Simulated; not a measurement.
# MgMoSe3: one candidate structure, part 2 of 3

Where does MgMoSe3 go from the start given, tetragonal perovskite type (P4mm, No. 99)?

DFT PBE, scalar-relativistic, plane waves, PAW.

## (3) Rough relaxation on the coarse mesh

Contents of input.yaml:

```yaml
crystal:
  lattice:
    - [4.5607480347, 0.0, 0.0]
    - [0.0, 4.5607480347, 0.0]
    - [0.0, 0.0, 4.6179002657]
  atoms:
    - { symbol: Mg, position: [0.5, 0.5, 0.515] }
    - { symbol: Mo, position: [0.0, 0.0, 0.0], spin: 3.32 }
    - { symbol: Se, position: [0.5, 0.5, 0.975], spin: -0.17 }
    - { symbol: Se, position: [0.0, 0.5, 0.485], spin: -0.21 }
    - { symbol: Se, position: [0.5, 0.0, 0.485], spin: -0.21 }
basis:
  ecutwfc: 420
kpoints:
  mp_grid: { grid: [4, 4, 4] }
hamiltonian:
  xc: pbe
scf:
  occupations: { method: gaussian, width: 0.1 }
  lower_state_search: "off"
output:
  forces: true
  stress: true
  eigenvalues: true
  populations: true
magnetization:
  spin_polarized: true
relax:
  adjacent_minimum: "off"
  f_tol: 0.04
  max_steps: 70
  cell: { stress_tol: 0.4 }
```

Command:

```
> dft run input.yaml --threads 1 --pin off --max-ram 2560MiB --backend cpu --events-out ev --progress --plain --runs-dir out
```

Standard output:

```text
Warning: RAYON_NUM_THREADS=1 ignored (pool sized by the plan → 1); use --threads N
Engine: dft, x86_64-unknown-linux-gnu
Pseudopotentials: kind: paw
Pseudopotential: Mg, paw, valence charge 10, recommended cutoff 420 eV (normal), Mg.paw
Pseudopotential: Mo, paw, valence charge 14, recommended cutoff 420 eV (normal), Mo.paw
Pseudopotential: Se, paw, valence charge 16, recommended cutoff 420 eV (normal), Se.paw
Functional definition: PBE
  parameter kappa = 0.804
  parameter beta = 0.06672455060314922
  exchange = pbe_x(kappa = kappa, mu = beta*pi^2/3)
  correlation = pbe_c(beta = beta)
Crystal: 5 atoms, lattice volume = 96.054 Å³
Basis set: ecut = 420 eV, 1879 PW (Γ), exchange–correlation on 64×64×64 points (8 copies of the dense FFT grid, shifted against one another)
Bands: 46, of which v1, the nominal top of the filled ones, is band 36 counted from 1 (35 counted from 0)
Symmetry: 8 space group operations
Space group: P4mm (ITA 99), of the structure as read, at distance tolerance 4.6e-5 Å
Magnetic group: BNS 99.163 (UNI 823), of the structure as read, at distance tolerance 4.6e-5 Å
k-points: 18 of 64 (time reversal used)
Non-local potential: Mg, projectors of the file, l = 0: 3, l = 1: 2, l = 2: 1
Non-local potential: Mo, projectors of the file, l = 0: 3, l = 1: 2, l = 2: 2, l = 3: 1
Non-local potential: Se, projectors of the file, l = 0: 2, l = 1: 2, l = 2: 3, l = 3: 1
PAW form: soft (Blöchl's): semilocal exchange-correlation on the pseudo side does not see the compensation charge
PAW one-centre angular grid: Mg, 110 points (default); XC on 64 Gauss nodes
PAW one-centre angular grid: Mo, 590 points (default); XC on 64 Gauss nodes
PAW one-centre angular grid: Se, 590 points (default); XC on 64 Gauss nodes
Initial density: superposition of atomic densities (chi_scale 0.1, normalization cell, long waves kept (reshape's long-wave potential 0.01 eV rms))
Starting moments: Σ|m| = 3.91 μB on 4 of 5 sites
Initial wavefunctions: pseudopotential atomic-orbital guess
Functional: x = pbe(κ = 0.804, μ = 0.2195149727645171), c = pbe(β = 0.06672455060314922)
SCF iter   1: F=—  HF=-23287.458820 eV  |F-HF|=—  |Δ(HF+E_count)|=         —  Δρ=9.60e-2 (↑9.60e-2 ↓4.41e-2)  dr2=3.31e1  dr2_m=2.30e0  M=1.932 μB ∫|m|=2.251 μB  β_m=0.30  ethr=3.10e-3  ⟨swp⟩=6.7  Hψ=6300  notcnv=0  defer=3
preconditioner: auto → Kerker (q_TF=auto, 2.600 Å⁻¹)  [metal: Δε(μ)=0.054 eV  Ē_g=10.209 eV  σ=0.100 eV  W_gap=0.29  n_scr=26 (ndim 8)  ℏωp=19.3 eV  f_vac=0.000  D(μ)=2.86/eV (n_scr^D=18)]
spin=Collinear: Kerker preconditioning applied to the charge; magnetization (m = ρ↑ − ρ↓) channel mixes plain (no charge-response kernel on spin).
SCF iter   2: F=—  HF=-23283.760770 eV  |F-HF|=—  |Δ(HF+E_count)|=    3.70e0  Δρ=4.42e-2 (↑4.42e-2 ↓3.28e-2)  dr2=9.37e0  dr2_m=6.37e-1  M=2.182 μB ∫|m|=2.965 μB  β_m=0.30  ethr=3.10e-3  ⟨swp⟩=2.7  Hψ=2727  notcnv=0  defer=121
SCF iter   3: F=—  HF=-23282.747832 eV  |F-HF|=—  |Δ(HF+E_count)|=    1.01e0  Δρ=2.55e-2 (↑2.23e-2 ↓2.55e-2)  dr2=2.05e0  dr2_m=1.87e-1  M=2.441 μB ∫|m|=3.677 μB  β_m=1.00  ethr=3.10e-3  ⟨swp⟩=2.8  Hψ=2420  notcnv=0  defer=134
SCF iter   4: F=—  HF=-23286.552228 eV  |F-HF|=—  |Δ(HF+E_count)|=    3.80e0  Δρ=7.45e-2 (↑7.45e-2 ↓3.13e-2)  dr2=2.72e1  dr2_m=4.82e-1  M=1.939 μB ∫|m|=2.503 μB  β_m=0.30  ethr=2.85e-3  ⟨swp⟩=3.1  Hψ=3644  notcnv=0  defer=123
SCF iter   5: F=—  HF=-23282.421938 eV  |F-HF|=—  |Δ(HF+E_count)|=    4.13e0  Δρ=7.99e-3 (↑6.63e-3 ↓7.99e-3)  dr2=6.41e-2  dr2_m=3.63e-2  M=2.446 μB ∫|m|=3.852 μB  β_m=1.00  ethr=2.85e-3  ⟨swp⟩=3.0  Hψ=3385  notcnv=0  defer=122
SCF iter   6: F=—  HF=-23282.487410 eV  |F-HF|=—  |Δ(HF+E_count)|=   6.55e-2  Δρ=1.09e-2 (↑1.09e-2 ↓3.20e-3)  dr2=3.22e-1  dr2_m=1.98e-2  M=2.530 μB ∫|m|=4.217 μB  β_m=1.00  ethr=8.90e-5  ⟨swp⟩=2.2  Hψ=3084  notcnv=0  defer=146
SCF iter   7: F=—  HF=-23282.478113 eV  |F-HF|=—  |Δ(HF+E_count)|=   9.30e-3  Δρ=4.74e-3 (↑4.74e-3 ↓3.47e-3)  dr2=1.32e-1  dr2_m=2.28e-3  M=2.426 μB ∫|m|=4.245 μB  β_m=0.30  ethr=8.90e-5  ⟨swp⟩=2.0  Hψ=3091  notcnv=0  defer=148
SCF iter   8: F=—  HF=-23282.464176 eV  |F-HF|=—  |Δ(HF+E_count)|=   1.39e-2  Δρ=2.29e-3 (↑2.29e-3 ↓8.81e-4)  dr2=1.10e-2  dr2_m=1.56e-3  M=2.487 μB ∫|m|=4.335 μB  β_m=1.00  ethr=8.90e-5  ⟨swp⟩=2.2  Hψ=2248  notcnv=0  defer=148
SCF iter   9: F=—  HF=-23282.465384 eV  |F-HF|=—  |Δ(HF+E_count)|=   1.21e-3  Δρ=8.44e-4 (↑8.44e-4 ↓5.16e-4)  dr2=1.06e-3  dr2_m=2.81e-4  M=2.469 μB ∫|m|=4.393 μB  β_m=1.00  ethr=1.53e-5  ⟨swp⟩=2.0  Hψ=2494  notcnv=0  defer=148
SCF iter  10: F=—  HF=-23282.466738 eV  |F-HF|=—  |Δ(HF+E_count)|=   1.35e-3  Δρ=6.20e-4 (↑6.20e-4 ↓2.52e-4)  dr2=9.97e-4  dr2_m=8.52e-5  M=2.463 μB ∫|m|=4.425 μB  β_m=0.30  ethr=1.48e-6  ⟨swp⟩=2.2  Hψ=2121  notcnv=0  defer=148
Mixer restart at iter 10: flushing history
spin-set hold released at iteration 10 (site moments contracting): the magnetisation degrees of freedom join the quasi-Newton model from the next iteration; the mixer history was flushed
SCF iter  11: F=—  HF=-23282.467203 eV  |F-HF|=—  |Δ(HF+E_count)|=   4.65e-4  Δρ=3.23e-4 (↑3.23e-4 ↓2.16e-4)  dr2=1.87e-4  dr2_m=3.90e-5  M=2.462 μB ∫|m|=4.426 μB  β_m=0.55  ethr=1.38e-6  ⟨swp⟩=1.0  Hψ=1504  notcnv=0  defer=148
SCF iter  12: F=—  HF=-23282.467755 eV  |F-HF|=—  |Δ(HF+E_count)|=   5.52e-4  Δρ=1.89e-4 (↑1.89e-4 ↓8.38e-5)  dr2=5.82e-5  dr2_m=1.24e-5  M=2.462 μB ∫|m|=4.434 μB  β_m=0.61  ethr=2.60e-7  ⟨swp⟩=2.0  Hψ=2657  notcnv=0  defer=148
SCF iter  13: F=—  HF=-23282.467992 eV  |F-HF|=—  |Δ(HF+E_count)|=   2.37e-4  Δρ=6.37e-5 (↑5.10e-5 ↓6.37e-5)  dr2=6.10e-6  dr2_m=2.01e-6  M=2.461 μB ∫|m|=4.438 μB  β_m=0.73  ethr=8.08e-8  ⟨swp⟩=2.5  Hψ=2461  notcnv=0  defer=152
SCF iter  14: F=—  HF=-23282.467996 eV  |F-HF|=—  |Δ(HF+E_count)|=   3.65e-6  Δρ=2.90e-5 (↑2.90e-5 ↓2.31e-5)  dr2=1.55e-6  dr2_m=4.01e-7  M=2.460 μB ∫|m|=4.441 μB  β_m=0.83  ethr=8.47e-9  ⟨swp⟩=2.0  Hψ=2332  notcnv=0  defer=152
SCF iter  15: F=—  HF=-23282.467997 eV  |F-HF|=—  |Δ(HF+E_count)|=   8.44e-7  Δρ=6.03e-6 (↑5.82e-6 ↓6.03e-6)  dr2=2.57e-7  dr2_m=9.39e-9  M=2.460 μB ∫|m|=4.442 μB  β_m=0.92  ethr=2.15e-9  ⟨swp⟩=2.0  Hψ=2612  notcnv=0  defer=152
SCF iter  16: F=-23282.467997 eV  HF=-23282.467997 eV  |F-HF|=2.56e-8  |Δ(HF+E_count)|=   2.61e-9  Δρ=2.70e-6 (↑2.70e-6 ↓1.70e-6)  dr2=3.59e-8  dr2_m=1.92e-9  M=2.460 μB ∫|m|=4.443 μB  ethr=1.39e-10  ⟨swp⟩=10.3  Hψ=7102  notcnv=0
SCF 1 converged in 16 iterations: F = -23282.467997 eV  dr2 = 3.59e-8
relax step   1: F+E_penalty+E_count = -23282.46799660 eV  Δ(F+E_penalty+E_count) = +0.000e0 eV  max|allowed force component| = 4.359e0 eV/Å  Δτ_max = 0.0000 Å  P = +19.421 GPa  Ω = 96.054 Å³  (16 SCF iters, dr2 threshold 1.00e-7 eV, accepted)
[... from here on, the SCF cycles and remarks between the steps are left out ...]
relax step   2: F+E_penalty+E_count = -23283.87120537 eV  Δ(F+E_penalty+E_count) = -1.403e0 eV  max|allowed force component| = 8.786e-1 eV/Å  Δτ_max = 0.0875 Å  P = +5.333 GPa  Ω = 110.559 Å³  energy of the carried Pulay correction = -1.773e-3 eV  (11 SCF iters, dr2 threshold 5.00e-7 eV, accepted)
relax step   3: F+E_penalty+E_count = -23284.43426961 eV  Δ(F+E_penalty+E_count) = -5.631e-1 eV  max|allowed force component| = 1.951e0 eV/Å  Δτ_max = 0.1954 Å  P = +1.957 GPa  Ω = 116.350 Å³  energy of the carried Pulay correction = -2.414e-3 eV  (11 SCF iters, dr2 threshold 5.00e-7 eV, accepted)
relax step   4: F+E_penalty+E_count = -23285.11966033 eV  Δ(F+E_penalty+E_count) = -6.854e-1 eV  max|allowed force component| = 2.393e0 eV/Å  Δτ_max = 0.1958 Å  P = +0.947 GPa  Ω = 118.871 Å³  energy of the carried Pulay correction = -2.683e-3 eV  (10 SCF iters, dr2 threshold 5.00e-7 eV, accepted)
relax step   5: F+E_penalty+E_count = -23285.79571772 eV  Δ(F+E_penalty+E_count) = -6.761e-1 eV  max|allowed force component| = 1.690e0 eV/Å  Δτ_max = 0.1959 Å  P = +1.461 GPa  Ω = 120.270 Å³  energy of the carried Pulay correction = -2.829e-3 eV  (10 SCF iters, dr2 threshold 5.00e-7 eV, accepted)
relax step   6: F+E_penalty+E_count = -23286.21098002 eV  Δ(F+E_penalty+E_count) = -4.153e-1 eV  max|allowed force component| = 4.288e-1 eV/Å  Δτ_max = 0.1944 Å  P = +2.884 GPa  Ω = 122.409 Å³  energy of the carried Pulay correction = -3.049e-3 eV  (11 SCF iters, dr2 threshold 5.00e-7 eV, accepted)
relax step   7: F+E_penalty+E_count = -23286.38427849 eV  Δ(F+E_penalty+E_count) = -1.733e-1 eV  max|allowed force component| = 3.593e-1 eV/Å  Δτ_max = 0.0823 Å  P = +0.114 GPa  Ω = 131.191 Å³  energy of the carried Pulay correction = -3.910e-3 eV  (12 SCF iters, dr2 threshold 5.00e-7 eV, accepted)
relax step   8: F+E_penalty+E_count = -23286.49694128 eV  Δ(F+E_penalty+E_count) = -1.127e-1 eV  max|allowed force component| = 3.199e-1 eV/Å  Δτ_max = 0.0730 Å  P = -0.354 GPa  Ω = 133.007 Å³  energy of the carried Pulay correction = -4.080e-3 eV  (10 SCF iters, dr2 threshold 5.00e-7 eV, accepted)
relax step   9: F+E_penalty+E_count = -23286.64856372 eV  Δ(F+E_penalty+E_count) = -1.516e-1 eV  max|allowed force component| = 3.977e-1 eV/Å  Δτ_max = 0.1518 Å  P = -0.798 GPa  Ω = 131.808 Å³  energy of the carried Pulay correction = -3.968e-3 eV  (12 SCF iters, dr2 threshold 5.00e-7 eV, accepted)
relax step  10: F+E_penalty+E_count = -23286.79506106 eV  Δ(F+E_penalty+E_count) = -1.465e-1 eV  max|allowed force component| = 6.386e-1 eV/Å  Δτ_max = 0.1615 Å  P = -1.511 GPa  Ω = 126.779 Å³  energy of the carried Pulay correction = -3.486e-3 eV  (12 SCF iters, dr2 threshold 5.00e-7 eV, accepted)
relax step  11: F+E_penalty+E_count = -23286.77720007 eV  Δ(F+E_penalty+E_count) = +1.786e-2 eV  max|allowed force component| = 6.916e-1 eV/Å  Δτ_max = 0.0512 Å  P = -0.635 GPa  Ω = 122.358 Å³  energy of the carried Pulay correction = -3.044e-3 eV  (18 SCF iters, dr2 threshold 5.00e-7 eV, rejected (line search))
relax step  12: F+E_penalty+E_count = -23286.83560107 eV  Δ(F+E_penalty+E_count) = -4.054e-2 eV  max|allowed force component| = 4.883e-1 eV/Å  Δτ_max = 0.0520 Å  P = +0.942 GPa  Ω = 122.617 Å³  energy of the carried Pulay correction = -3.070e-3 eV  (14 SCF iters, accepted)
relax step  13: F+E_penalty+E_count = -23286.85918117 eV  Δ(F+E_penalty+E_count) = -2.358e-2 eV  max|allowed force component| = 4.266e-2 eV/Å  Δτ_max = 0.0411 Å  P = -0.032 GPa  Ω = 123.773 Å³  energy of the carried Pulay correction = -3.187e-3 eV  (8 SCF iters, dr2 threshold 5.00e-7 eV, accepted)
relax step  14: F+E_penalty+E_count = -23286.85913223 eV  Δ(F+E_penalty+E_count) = +4.895e-5 eV  max|allowed force component| = 2.881e-2 eV/Å  Δτ_max = 0.0074 Å  P = +0.169 GPa  Ω = 123.251 Å³  energy of the carried Pulay correction = -3.134e-3 eV  (7 SCF iters, dr2 threshold 1.14e-7 eV, accepted)
relax step  15: F+E_penalty+E_count = -23287.06326822 eV  Δ(F+E_penalty+E_count) = -2.041e-1 eV  max|allowed force component| = 2.235e-2 eV/Å  Δτ_max = 0.0000 Å  P = +2.228 GPa  Ω = 123.251 Å³  stress off target by 5.57e0 GPa  SCF on the basis re-selected at this cell (its energy is not comparable with the rows above)  (11 SCF iters)
relax step  16: F+E_penalty+E_count = -23287.16760767 eV  Δ(F+E_penalty+E_count) = -1.043e-1 eV  max|allowed force component| = 4.112e-1 eV/Å  Δτ_max = 0.0430 Å  P = +1.775 GPa  Ω = 120.993 Å³  energy of the carried Pulay correction = +1.763e-4 eV  (13 SCF iters, dr2 threshold 5.00e-7 eV, accepted)
relax step  17: F+E_penalty+E_count = -23287.25885104 eV  Δ(F+E_penalty+E_count) = -9.124e-2 eV  max|allowed force component| = 2.201e-1 eV/Å  Δτ_max = 0.0489 Å  P = +1.792 GPa  Ω = 121.465 Å³  energy of the carried Pulay correction = +1.361e-4 eV  (14 SCF iters, dr2 threshold 5.00e-7 eV, accepted)
relax step  18: F+E_penalty+E_count = -23287.29127984 eV  Δ(F+E_penalty+E_count) = -3.243e-2 eV  max|allowed force component| = 1.171e-1 eV/Å  Δτ_max = 0.0209 Å  P = +0.015 GPa  Ω = 124.601 Å³  energy of the carried Pulay correction = -1.239e-4 eV  (10 SCF iters, dr2 threshold 5.00e-7 eV, accepted)
relax step  19: F+E_penalty+E_count = -23287.29320812 eV  Δ(F+E_penalty+E_count) = -1.928e-3 eV  max|allowed force component| = 2.740e-2 eV/Å  Δτ_max = 0.0089 Å  P = +0.019 GPa  Ω = 124.859 Å³  energy of the carried Pulay correction = -1.460e-4 eV  (9 SCF iters, dr2 threshold 5.00e-7 eV, accepted)
relax step  20: F+E_penalty+E_count = -23287.29391639 eV  Δ(F+E_penalty+E_count) = -7.083e-4 eV  max|allowed force component| = 2.744e-2 eV/Å  Δτ_max = 0.0000 Å  P = +0.030 GPa  Ω = 124.859 Å³  stress off target by 3.67e-2 GPa  SCF on the basis re-selected at this cell (its energy is not comparable with the rows above)  (8 SCF iters)
basis re-selected at this cell: Δ(F+E_penalty+E_count) = -7.083e-4 eV, ΔP = +0.012 GPa vs the last step (what re-selecting the basis moved, of the pressure what is left beyond the Pulay correction that the steps carried, after the strain that the cell walked since its last selection, with what the two solves' SCF thresholds leave and, on support functions, any second-order correction that the steps lacked; it is no measure of the basis error at this ecutwfc). The dense FFT grid was sized anew with the basis: this SCF ran on 30×30×48 points, the steps before it on 32×32×45, so part of this shift can come from that change (see relax.cell in the input reference). This SCF's stress stands 3.67e-2 GPa from its target on what of the cell is left free (relax.cell.stress_tol is 4.00e-1 GPa) and its largest allowed force component is 2.74e-2 eV/Å (relax.f_tol is 4.00e-2 eV/Å): within both. The SCF that opened basis_selection 3 on the relax_step rows held site moments apart from the step before it or from the last such SCF, and the relaxation stands in the state that it held: that need not be the state that the run set out in. Its row bears moments_apart
SCF converged after 8 iterations
Magnetization: 1.1976 μB (36.5988 up, 35.4012 down)
Absolute magnetization: 1.5498 μB (∫|ρ↑−ρ↓|, with the PAW one-centre terms)
Spin contamination: 0.0833 ħ² per cell (⟨S²⟩ above its minimum at these occupations)
Per-site moments (μB) at R_I (Å): [(0.010211204929586224, 1.0314013620388733), (0.9833375112594686, 1.0580749075724654), (-0.008344804634133032, 1.0314013620388733), (-0.05717858161917991, 1.0580749075724658), (-0.05717858161917986, 1.0580749075724654)]
Free energy (F): -23287.293916 eV
Harris-Foulkes:  -23287.293916 eV  (|F-HF|=9.46e-9)
Internal energy: -23287.266917 eV  (E = F + TS)
E sigma→0 (E₀):  -23287.280416 eV
Entropy (-TS):   -0.027000 eV (-5.400 meV/atom)
Fermi energy:    8.231134 eV
--- Per-component energies (eV) ---
  E_band       = -1715.008448
  E_kinetic    = 871.604315
  E_local      = -11742.422523  (includes V_loc(G=0)·N_el)
  E_nonlocal   = -1545.332528
  E_hartree    = 5388.348148
  E_xc         = -523.500327
  E_vxc        = -558.765995  (∫ρ·V_xc dr)
  E_paw        = -9228.779811  (= ΣΔE_a)
  E_vpaw       = 483.216290  (= ΣTr[D̂ρ^β])
  E_aug_tail   = -0.001719  (compensation charges beyond the density's cutoff)
  E_ewald      = -6507.182472
  E_smearing   = -0.027000  (= −TS)
  E_closure    = 0.000000  (closes the sum)
  Σ components = -23287.293916   (vs F -23287.293916, Δ=0.00e0)
--- Forces (eV/Å), atoms counted from 1 ---
  atom   1  Mg    -0.00000000     0.00000000     0.00372474
  atom   2  Mo    -0.00000000     0.00000000     0.00293345
  atom   3  Se    -0.00000000    -0.00000000    -0.02744825
  atom   4  Se     0.00000000     0.00000000     0.01038512
  atom   5  Se     0.00000000    -0.00000000     0.01038512
  max |Σ_I F_I| component: 1.98e-5 eV/Å
--- Stress (GPa, compression-positive) ---
        0.036689       0.000000       0.000000
        0.000000       0.036689       0.000000
        0.000000       0.000000       0.017953
  P = ⅓ Tr σ = 0.0304 GPa (0.304 kbar)
--- Band table (eV; the first three rows and the last of 36) ---
  k-point 0 ↑: bands = ["-67.6239", "-53.4628", "-39.7479", "-39.7415", "-39.7350", "-39.7350", "-39.7281", "-39.7111", "-39.6754", "-39.6743", "-39.6743", "-39.6696", "-38.8647", "-38.8647", "-38.8487", "-38.8487", "-38.8472", "-34.4022", "-34.4022", "-34.3358", "-27.6149", "-27.6149", "-27.5336", "-6.5671", "-3.8816", "-3.6870", "2.4598", "2.9229", "2.9229", "4.9110", "6.2632", "6.2632", "6.8321", "6.9895", "7.2046", "7.9694", "7.9694", "9.3602", "10.3650", "10.5116", "10.5116", "11.4574", "13.1017", "13.1017", "13.3659", "14.5985"]
[... 3 lines left out ...]
--- Relaxed structure (18 steps of the walk, 17 accepted, 2 SCFs on fresh bases) ---
  F+E_penalty+E_count = -23287.29391639 eV   max|allowed force component| = 2.744e-2 eV/Å   (the final SCF, on the basis selected at the relaxed cell)
  cell:  # Å, volume = 124.8594 Å³
    - [4.296761896392691, 1.006924634174398e-33, 3.896275318955162e-16]
    - [-9.589758420708552e-34, 4.296761896392691, 4.639045636017762e-33]
    - [3.945100824195592e-16, 4.6971790399664135e-33, 6.762986892451832]
  atoms:
    - { symbol: Mg, position: [0.5000000000000001, 0.5, 0.5991562669410684] }
    - { symbol: Mo, position: [3.131517717356893e-17, 3.1249000120224837e-34, 0.1591835278072361] }
    - { symbol: Se, position: [0.5, 0.5, 0.9688696758294865] }
    - { symbol: Se, position: [-2.3332365794114304e-17, 0.5, 0.3663952647111046] }
    - { symbol: Se, position: [0.49999999999999994, -6.756540566535098e-35, 0.36639526471110456] }
--- Löwdin populations: 5 sites ---
  site symbol       q [e]    m [muB]
     0     Mg      8.6312     0.0110
     1     Mo     13.5764     1.3407
     2     Se     16.7714    -0.0091
     3     Se     16.3415    -0.0859
     4     Se     16.3415    -0.0859
  spilling = 0.004693 (of n_electrons = 72.000000)
```

Run time: 7.5 min. Hardware: 1 thread of Oxide Virtual Turin-like (Zen 5), shared host; peak memory 0.53 GiB.

Step by step:

| step | energy from step 1 (eV/cell) | largest force component (eV/Å) | pressure (GPa) | volume (Å³) |
| --- | --- | --- | --- | --- |
| 1 | 0.0000 | 4.3586 | 19.42 | 96.05 |
| 2 | -1.4032 | 0.8786 | 5.33 | 110.56 |
| 3 | -1.9663 | 1.9509 | 1.96 | 116.35 |
| 4 | -2.6517 | 2.3933 | 0.95 | 118.87 |
| 5 | -3.3277 | 1.6898 | 1.46 | 120.27 |
| 6 | -3.7430 | 0.4288 | 2.88 | 122.41 |
| 7 | -3.9163 | 0.3593 | 0.11 | 131.19 |
| 8 | -4.0289 | 0.3199 | -0.35 | 133.01 |
| 9 | -4.1806 | 0.3977 | -0.80 | 131.81 |
| 10 | -4.3271 | 0.6386 | -1.51 | 126.78 |
| 11 | -4.3092 | 0.6916 | -0.64 | 122.36 |
| 12 | -4.3676 | 0.4883 | 0.94 | 122.62 |
| 13 | -4.3912 | 0.0427 | -0.03 | 123.77 |
| 14 | -4.3911 | 0.0288 | 0.17 | 123.25 |
| 15 | -4.5953 | 0.0224 | 2.23 | 123.25 |
| 16 | -4.6996 | 0.4112 | 1.78 | 120.99 |
| 17 | -4.7909 | 0.2201 | 1.79 | 121.46 |
| 18 | -4.8233 | 0.1172 | 0.01 | 124.60 |
| 19 | -4.8252 | 0.0274 | 0.02 | 124.86 |
| 20 | -4.8259 | 0.0274 | 0.03 | 124.86 |

Step 1 is the start. Steps 15, 20 each repeat the geometry before them on a plane-wave basis chosen anew, so the energy can jump there without any move. Step 11 was tried and not accepted.

|  | before | after | change |
| --- | --- | --- | --- |
| a (Å) | 4.561 | 4.297 | -5.8 % |
| b (Å) | 4.561 | 4.297 | -5.8 % |
| c (Å) | 4.618 | 6.763 | +46.5 % |
| volume (Å³/atom) | 19.21 | 24.97 | +30.0 % |
| shortest distance (Å) | 2.124 | 2.500 | +17.7 % |
| space group (0.01 Å) | P4mm | P4mm | same |

The run keeps the 8 symmetry operations of the start, so it could not have lowered the symmetry.

Per atom:

| atom | moment in the atom's sphere (μB) | Löwdin electrons |
| --- | --- | --- |
| Mg1 | 0.01 | 8.63 |
| Mo2 | 0.98 | 13.58 |
| Se3 | -0.01 | 16.77 |
| Se4 | -0.06 | 16.34 |
| Se5 | -0.06 | 16.34 |

The Löwdin counts miss 0.34 of the 72 electrons, which the atomic orbitals do not span, so they are no charges.

[end of part 2 of 3]
